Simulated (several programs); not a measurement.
# Many methods on one cell: BeI2 (CdCl2 type)

BeI2 in the CdCl2-type structure, relaxed with r2SCAN+rVV10 in the unnamed code, was computed with several methods. Space group R-3m (No. 166), trigonal; a = 3.834 Å, c = 20.027 Å in the conventional setting, 28.33 Å³ an atom. Be is surrounded by 6 I at 2.68 Å; I is surrounded by 3 Be at 2.68 Å. The cell comes from a prototype generator: it can be a known phase or a hypothetical one. Spin polarisation is off.

```yaml
crystal:
  lattice:
    - [1.91696, 1.10676, 6.67558]
    - [-1.91696, 1.10676, 6.67558]
    - [0.00000, -2.21352, 6.67558]
  atoms:
    - { symbol: Be, position: [0.00000, 0.00000, 0.00000] }
    - { symbol: I, position: [0.25770, 0.25770, 0.25770] }
    - { symbol: I, position: [0.74230, 0.74230, 0.74230] }
```

Gaps and times are for a single point on this cell; volume and bulk modulus come from each method's own relaxation or energy curve at fixed shape, which is too stiff where a cell has free coordinates or axes. Times are rough, from shared hosts (Arm Neoverse V1), and each method has its own mesh and cell size. A double dagger marks a value from a curve with shape and coordinates held. A star marks a curve whose lowest point is an end point. PM6 (MOPAC), PM7 (MOPAC), GFN1-xTB (tblite), GFN2-xTB (tblite) treat a cluster of cells at its zone centre, which samples few k points: where these miss a band edge, the gap comes out too large for that reason alone. Gaps from k meshes are read at a limited set of points (mesh, symmetry points, PBE's band edges), so each method's own least gap may be somewhat smaller. xTB and the PM methods were fitted mostly to molecules, and can miss a solid's gap by electronvolts. Minimal bases can be far off for gaps. Curves at held shape can't give the bulk modulus of a layered or molecular crystal, so none is listed. GLLB-SC's gap includes the derivative discontinuity. G0W0 is at finite bands, cutoff and mesh. d marks a direct gap, i an indirect one (no mark: not told apart), a dash a value that wasn't computed or didn't pass its checks.

```csv
method,kind,gap (eV),own volume (Å³/atom),bulk modulus (GPa),atoms computed,processor time
PBE-D3(BJ),semilocal,–,27.46,–,3,–
r2SCAN+rVV10,semilocal,–,28.33,–,3,–
PBE-D4,semilocal,–,27.57,–,3,–
light PBE (260 eV and a coarse mesh),light plane-wave,2.13 i,–,–,3,1.4 s
PBE/single zeta (GPAW),small basis,1.50 i,–,–,3,–
GFN1-xTB (tblite),tight binding,4.20,29.99‡,–,cluster,–
GFN2-xTB (tblite),tight binding,4.64,31.66*‡,–,cluster,–
PBE,semilocal,2.14 i,–,–,3,–
PM7 (MOPAC),semi-empirical,8.77,28.69‡,–,cluster,–
LDA,semilocal,2.09 i,–,–,3,–
PM6 (MOPAC),semi-empirical,6.84,–,–,cluster,–
PBE/SZV (CP2K),small basis,1.37 i,–,–,3,–
r2SCAN,semilocal,2.51 i,–,–,3,–
PBE/DZVP (CP2K),small basis,2.09 i,–,–,3,–
PBE+SOC,semilocal,1.98 i,–,–,3,–
GLLB-SC (GPAW),model potential,3.58,–,–,3,–
G0W0@LDA (140 eV screening cutoff),many-body,3.21,–,–,3,–
HSE06,hybrid,2.93 i,–,–,3,–
PBE0,hybrid,3.61 i,–,–,3,–
G0W0@r2SCAN (140 eV screening cutoff),many-body,3.50,–,–,3,–
DDH-PBE0,hybrid,3.18 i,–,–,3,–
G0W0@HSE06 (140 eV screening cutoff),many-body,3.61,–,–,3,–
G0W0@PBE (220 eV screening cutoff),many-body,3.36,–,–,3,–
```

Against HSE06 (2.93 eV) and with closed or daggered gaps left aside, the nearest gap at the points sampled is that of DDH-PBE0 (+0.25 eV) and the farthest that of PM7 (MOPAC) (+5.84 eV). HSE06 is only a yardstick of convenience, and nearness to it can be luck.

Only the rows marked +SOC include spin-orbit coupling.
